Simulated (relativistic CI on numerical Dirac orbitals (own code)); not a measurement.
# Ions with 58 electrons, Pt²⁰⁺ to Po²⁶⁺: levels along an isoelectronic sequence, part 2 of 2

Aim: follow the lowest levels of 58-electron ions as the nuclear charge grows, with one list of configurations.

Calculated with an in-house relativistic CI code, version 2; Dirac-Coulomb-Breit CI, KLI orbitals optimised for each configuration. The steps go on from the part before.

## 5. Tl²³⁺ (Z = 81)

Input settings:

```ini
atom Tl  Z=81  charge=23  electrons=58
nucleus A=205  rms_radius_fm=5.4759
hamiltonian dirac-coulomb  breit=on  qed=on  c_scale=1
orbitals kli  potential=per-configuration
slater_scale 1
correlation none
mixing on
configurations
  [Kr] 4d10 4f10 5s2
  [Kr] 4d10 4f12
  [Xe] 4f4
  [Kr] 4d10 4f11 5s
  [Kr] 4d10 4f11 6s
  [Kr] 4d9 4f12 5s
  [Ar] 3d10 4s2 4p5 4d10 4f12 5s
end
```

From the record:

```text
{
  "status": "converged",
  "levels [i, E_cm, J2, conf, term, w_term, jj, w_jj, g, tau_s]": [
    [0, 0, 12, "4p6 4d10 4f12", "3H", 0.9785, "4f7/2^6", 0.9429, 1.16, "-"],
    [1, 11757.803, 8, "4p6 4d10 4f12", "3F", 0.5983, "4f7/2^6", 0.9975, 1.136, 7673],
    [2, 35625.188, 10, "4p6 4d10 4f12", "3H", 0.9999, "4f5/2^5 4f7/2^7", 0.9999, 1.03, 0.0008398],
    [3, 41969.422, 4, "4p6 4d10 4f12", "3F", 0.4822, "4f7/2^6", 0.7986, 0.883, 37.09],
    [4, 46803.725, 8, "4p6 4d10 4f12", "3H", 0.3917, "4f5/2^5 4f7/2^7", 0.9596, 1.003, 0.00208],
    [5, 50591.92, 6, "4p6 4d10 4f12", "3F", 0.9999, "4f5/2^5 4f7/2^7", 0.9999, 1.08, 0.001091],
    [6, 80361.923, 8, "4p6 4d10 4f12", "3H", 0.5551, "4f5/2^4 4f7/2^8", 0.9578, 0.9009, 0.000497],
    [7, 81607.197, 4, "4p6 4d10 4f12", "3P", 0.5161, "4f5/2^5 4f7/2^7", 0.5989, 1.128, 0.0009499],
    [8, 93180.977, 0, "4p6 4d10 4f12", "3P", 0.8452, "4f7/2^6", 0.8084, "-", 0.6683],
    [9, 93541.734, 12, "4p6 4d10 4f12", "1I", 0.9785, "4f5/2^5 4f7/2^7", 0.9429, 1, 0.001593],
    [10, 104159.07, 2, "4p6 4d10 4f12", "3P", 0.9999, "4f5/2^5 4f7/2^7", 0.9999, 1.498, 0.001522],
    [11, 118171.92, 4, "4p6 4d10 4f12", "1D", 0.4733, "4f5/2^4 4f7/2^8", 0.7565, 1.146, 0.0004458],
    [12, 200567.5, 0, "4p6 4d10 4f12", "1S", 0.8451, "4f5/2^4 4f7/2^8", 0.8084, "-", 0.0001326],
    [13, 439174.68, 16, "4p6 4d10 4f11 5s", "5I*", 0.9252, "4f7/2^5 5s", 0.8459, 1.238, "-"],
    "... 26 more rows left out ..."
  ],
  "n_levels_all": 743,
  "total_energy [Ha]": -20015.896076,
  "configurations [conf, odd, states, E_av_cm, breit_Ha, qed_Ha, corr_Ha]": [
    ["4p6 4d10 4f10 5s2", 0, 1001, 1.13156e+06, 23.57, 16.29, "-"],
    ["4p6 4d10 4f12", 0, 91, 55386.7, 23.54, 16.25, "-"],
    ["4p6 4d10 4f4 5s2 5p6", 0, 1001, 9.478e+06, 23.73, 16.32, "-"],
    ["4p6 4d10 4f11 5s", 1, 728, 555236, 23.56, 16.27, "-"],
    ["4p6 4d10 4f11 6s", 1, 728, 2.7135e+06, 23.54, 16.26, "-"],
    ["4p6 4d9 4f12 5s", 0, 1820, 2.79081e+06, 23.53, 16.27, "-"],
    ["4p5 4d10 4f12 5s", 1, 1092, 4.87786e+06, 23.48, 16.26, "-"]
  ]
}
```

It took 0.95 s on 1 thread, shared host.

## 6. Pb²⁴⁺ (Z = 82)

Changes to the settings of step 5:

```diff
@@ -1,3 +1,3 @@
-atom Tl  Z=81  charge=23  electrons=58
-nucleus A=205  rms_radius_fm=5.4759
+atom Pb  Z=82  charge=24  electrons=58
+nucleus A=208  rms_radius_fm=5.5012
 hamiltonian dirac-coulomb  breit=on  qed=on  c_scale=1
```

From the record:

```text
{
  "status": "converged",
  "levels [i, E_cm, J2, conf, term, w_term, jj, w_jj, g, tau_s]": [
    [0, 0, 12, "4p6 4d10 4f12", "3H", 0.9768, "4f7/2^6", 0.9457, 1.16, "-"],
    [1, 12004.001, 8, "4p6 4d10 4f12", "3F", 0.5992, "4f7/2^6", 0.9979, 1.136, 7677],
    [2, 39129.061, 10, "4p6 4d10 4f12", "3H", 0.9999, "4f5/2^5 4f7/2^7", 0.9999, 1.03, 0.0006343],
    [3, 43706.768, 4, "4p6 4d10 4f12", "3F", 0.4542, "4f7/2^6", 0.8218, 0.8979, 31.11],
    [4, 50743.722, 8, "4p6 4d10 4f12", "3H", 0.3798, "4f5/2^5 4f7/2^7", 0.9648, 1.006, 0.001562],
    [5, 54560.648, 6, "4p6 4d10 4f12", "3F", 0.9999, "4f5/2^5 4f7/2^7", 0.9999, 1.08, 0.0008249],
    [6, 86494.106, 4, "4p6 4d10 4f12", "3P", 0.5261, "4f5/2^5 4f7/2^7", 0.637, 1.128, 0.0007643],
    [7, 87673.92, 8, "4p6 4d10 4f12", "3H", 0.5687, "4f5/2^4 4f7/2^8", 0.9632, 0.8973, 0.0003802],
    [8, 96818.865, 0, "4p6 4d10 4f12", "3P", 0.8324, "4f7/2^6", 0.822, "-", 0.6106],
    [9, 98579.803, 12, "4p6 4d10 4f12", "1I", 0.9768, "4f5/2^5 4f7/2^7", 0.9457, 1, 0.001273],
    [10, 109730.69, 2, "4p6 4d10 4f12", "3P", 0.9999, "4f5/2^5 4f7/2^7", 0.9999, 1.498, 0.001166],
    [11, 126114.29, 4, "4p6 4d10 4f12", "1D", 0.4796, "4f5/2^4 4f7/2^8", 0.7786, 1.13, 0.0003406],
    [12, 210698.05, 0, "4p6 4d10 4f12", "1S", 0.8323, "4f5/2^4 4f7/2^8", 0.822, "-", 0.0001068],
    [13, 524132.27, 16, "4p6 4d10 4f11 5s", "5I*", 0.9191, "4f7/2^5 5s", 0.8541, 1.237, "-"],
    "... 26 more rows left out ..."
  ],
  "n_levels_all": 743,
  "total_energy [Ha]": -20628.703168,
  "configurations [conf, odd, states, E_av_cm, breit_Ha, qed_Ha, corr_Ha]": [
    ["4p6 4d10 4f10 5s2", 0, 1001, 1.31315e+06, 24.62, 17.05, "-"],
    ["4p6 4d10 4f12", 0, 91, 59093.1, 24.58, 17.01, "-"],
    ["4p6 4d10 4f4 5s2 5p6", 0, 1001, 1.04425e+07, 24.79, 17.08, "-"],
    ["4p6 4d10 4f11 5s", 1, 728, 646463, 24.6, 17.03, "-"],
    ["4p6 4d10 4f11 6s", 1, 728, 2.93685e+06, 24.59, 17.02, "-"],
    ["4p6 4d9 4f12 5s", 0, 1820, 2.94563e+06, 24.57, 17.03, "-"],
    ["4p5 4d10 4f12 5s", 1, 1092, 5.10517e+06, 24.53, 17.02, "-"]
  ]
}
```

Run time: 0.95 s. Hardware: 1 thread, shared host.

## 7. Bi²⁵⁺ (Z = 83)

Changes to the settings of step 6:

```diff
@@ -1,3 +1,3 @@
-atom Pb  Z=82  charge=24  electrons=58
-nucleus A=208  rms_radius_fm=5.5012
+atom Bi  Z=83  charge=25  electrons=58
+nucleus A=209  rms_radius_fm=5.5211
 hamiltonian dirac-coulomb  breit=on  qed=on  c_scale=1
```

From the record:

```text
{
  "status": "converged",
  "levels [i, E_cm, J2, conf, term, w_term, jj, w_jj, g, tau_s]": [
    [0, 0, 12, "4p6 4d10 4f12", "3H", 0.975, "4f7/2^6", 0.9484, 1.159, "-"],
    [1, 12243.024, 8, "4p6 4d10 4f12", "3F", 0.5999, "4f7/2^6", 0.9982, 1.137, 7694],
    [2, 42864.959, 10, "4p6 4d10 4f12", "3H", 0.9999, "4f5/2^5 4f7/2^7", 0.9999, 1.03, 0.0004829],
    [3, 45411.274, 4, "4p6 4d10 4f12", "1D", 0.4547, "4f7/2^6", 0.8424, 0.9121, 26.52],
    [4, 54910.404, 8, "4p6 4d10 4f12", "3H", 0.3689, "4f5/2^5 4f7/2^7", 0.9693, 1.008, 0.001183],
    [5, 58760.342, 6, "4p6 4d10 4f12", "3F", 0.9999, "4f5/2^5 4f7/2^7", 0.9999, 1.08, 0.0006284],
    [6, 91624.873, 4, "4p6 4d10 4f12", "3P", 0.5346, "4f5/2^5 4f7/2^7", 0.6721, 1.129, 0.0006155],
    [7, 95457.641, 8, "4p6 4d10 4f12", "3H", 0.5811, "4f5/2^4 4f7/2^8", 0.9678, 0.894, 0.000293],
    [8, 100454.49, 0, "4p6 4d10 4f12", "3P", 0.8194, "4f7/2^6", 0.835, "-", 0.5586],
    [9, 103828.96, 12, "4p6 4d10 4f12", "1I", 0.975, "4f5/2^5 4f7/2^7", 0.9484, 1, 0.001022],
    [10, 115524.91, 2, "4p6 4d10 4f12", "3P", 0.9999, "4f5/2^5 4f7/2^7", 0.9999, 1.498, 0.0008982],
    [11, 134521.05, 4, "4p6 4d10 4f12", "1D", 0.4843, "4f5/2^4 4f7/2^8", 0.799, 1.115, 0.0002623],
    [12, 221253.75, 0, "4p6 4d10 4f12", "1S", 0.8193, "4f5/2^4 4f7/2^8", 0.835, "-", 8.641e-05],
    [13, 611949.06, 16, "4p6 4d10 4f11 5s", "5I*", 0.9128, "4f7/2^5 5s", 0.862, 1.236, "-"],
    "... 26 more rows left out ..."
  ],
  "n_levels_all": 743,
  "total_energy [Ha]": -21253.020423,
  "configurations [conf, odd, states, E_av_cm, breit_Ha, qed_Ha, corr_Ha]": [
    ["4p6 4d10 4f10 5s2", 0, 1001, 1.5008e+06, 25.71, 17.85, "-"],
    ["4p6 4d10 4f12", 0, 91, 62996.4, 25.66, 17.8, "-"],
    ["4p6 4d10 4f4 5s2 5p6", 0, 1001, 1.14371e+07, 25.88, 17.88, "-"],
    ["4p6 4d10 4f11 5s", 1, 728, 740840, 25.69, 17.82, "-"],
    ["4p6 4d10 4f11 6s", 1, 728, 3.16719e+06, 25.67, 17.81, "-"],
    ["4p6 4d9 4f12 5s", 0, 1820, 3.10391e+06, 25.66, 17.82, "-"],
    ["4p5 4d10 4f12 5s", 1, 1092, 5.33793e+06, 25.61, 17.81, "-"]
  ]
}
```

It took 0.95 s on 1 thread, shared host.

## 8. Po²⁶⁺ (Z = 84)

Changes to the settings of step 7:

```diff
@@ -1,3 +1,3 @@
-atom Bi  Z=83  charge=25  electrons=58
-nucleus A=209  rms_radius_fm=5.5211
+atom Po  Z=84  charge=26  electrons=58
+nucleus A=209  rms_radius_fm=5.5628
 hamiltonian dirac-coulomb  breit=on  qed=on  c_scale=1
```

From the record:

```text
{
  "status": "converged",
  "levels [i, E_cm, J2, conf, term, w_term, jj, w_jj, g]": [
    [0, 0, 12, "4p6 4d10 4f12", "3H", 0.9731, "4f7/2^6", 0.951, 1.159],
    [1, 12475.626, 8, "4p6 4d10 4f12", "3F", 0.6005, "4f7/2^6", 0.9984, 1.137],
    [2, 46842.689, 10, "4p6 4d10 4f12", "3H", 0.9999, "4f5/2^5 4f7/2^7", 0.9999, 1.03],
    [3, 47084.441, 4, "4p6 4d10 4f12", "1D", 0.467, "4f7/2^6", 0.8606, 0.9255],
    [4, 59314.039, 8, "4p6 4d10 4f12", "3H", 0.359, "4f5/2^5 4f7/2^7", 0.973, 1.011],
    [5, 63201.154, 6, "4p6 4d10 4f12", "3F", 0.9999, "4f5/2^5 4f7/2^7", 0.9999, 1.08],
    [6, 97008.094, 4, "4p6 4d10 4f12", "3P", 0.5419, "4f5/2^5 4f7/2^7", 0.7041, 1.13],
    [7, 103732.17, 8, "4p6 4d10 4f12", "3H", 0.5923, "4f5/2^4 4f7/2^8", 0.9718, 0.891],
    [8, 104086.21, 0, "4p6 4d10 4f12", "3P", 0.8064, "4f7/2^6", 0.8472, "-"],
    [9, 109300.6, 12, "4p6 4d10 4f12", "1I", 0.9731, "4f5/2^5 4f7/2^7", 0.951, 1.001],
    [10, 121553.04, 2, "4p6 4d10 4f12", "3P", 0.9999, "4f5/2^5 4f7/2^7", 0.9999, 1.497],
    [11, 143414.36, 4, "4p6 4d10 4f12", "1D", 0.4877, "4f5/2^4 4f7/2^8", 0.8178, 1.1],
    [12, 232261.88, 0, "4p6 4d10 4f12", "1S", 0.8063, "4f5/2^4 4f7/2^8", 0.8472, "-"],
    [13, 702490.31, 16, "4p6 4d10 4f11 5s", "5I*", 0.9064, "4f7/2^5 5s", 0.8695, 1.235],
    "... 26 more rows left out ..."
  ],
  "n_levels_all": 743,
  "total_energy [Ha]": -21888.943063,
  "configurations [conf, odd, states, E_av_cm, breit_Ha, qed_Ha, corr_Ha]": [
    ["4p6 4d10 4f10 5s2", 0, 1001, 1.69424e+06, 26.83, 18.67, "-"],
    ["4p6 4d10 4f12", 0, 91, 67104.5, 26.78, 18.62, "-"],
    ["4p6 4d10 4f4 5s2 5p6", 0, 1001, 1.24612e+07, 27.01, 18.71, "-"],
    ["4p6 4d10 4f11 5s", 1, 728, 838246, 26.8, 18.64, "-"],
    ["4p6 4d10 4f11 6s", 1, 728, 3.40442e+06, 26.79, 18.63, "-"],
    ["4p6 4d9 4f12 5s", 0, 1820, 3.26553e+06, 26.77, 18.64, "-"],
    ["4p5 4d10 4f12 5s", 1, 1092, 5.57613e+06, 26.72, 18.63, "-"]
  ]
}
```

Run time: 0.95 s. Hardware: 1 thread, shared host.

## 9. The sequence in one table

```csv
ion,lowest level,LS (%),jj (%),excitation 1 (cm⁻¹),excitation 2 (cm⁻¹),excitation 3 (cm⁻¹)
Pt²⁰⁺,4f12 3H6,98,93,10967.5,26410,36243
Au²¹⁺,4f12 3H6,98,94,11240.5,29275,38393
Hg²²⁺,4f12 3H6,98,94,11503.6,32344,40198
Tl²³⁺,4f12 3H6,98,94,11757.8,35625,41969
Pb²⁴⁺,4f12 3H6,98,95,12004.0,39129,43707
Bi²⁵⁺,4f12 3H6,97,95,12243.0,42865,45411
Po²⁶⁺,4f12 3H6,97,95,12475.6,46843,47084
```

Levels followed by label (cm⁻¹):

```csv
Z,4f12 3H6,4f12 [4f7/2^6] J=4,4f12 3H5,4f12 3F3,4f12 1I6,4f12 3P0
78,0.0,10967.5,26410,39972,79579,82268
79,0.0,11240.5,29275,43307,84053,85905
80,0.0,11503.6,32344,46844,88703,89542
81,0.0,11757.8,35625,50592,93542,93181
82,0.0,12004.0,39129,54561,98580,96819
83,0.0,12243.0,42865,58760,103829,100454
84,0.0,12475.6,46843,63201,109301,104086
```

## 10. What came out

What follows sums up all 2 parts.

```
                        quantity                value
         lowest level, first ion             4f12 3H6
          lowest level, last ion             4f12 3H6
     changes of the lowest level                 none
             interval 3H5 to 3H6  26410 to 46840 cm⁻¹
mean jj purity of the low levels           87 to 93 %
```

**Reading.** The lowest level stays 4f12 3H6 throughout. Over these ions the splitting within 4f12 3H follows Z^7.7, steeper than the fourth power of a bare nucleus, since the screened charge grows faster than Z and higher orders in (Zα)² add to it. Only the listed configurations are in the model, so lower levels can be missing.
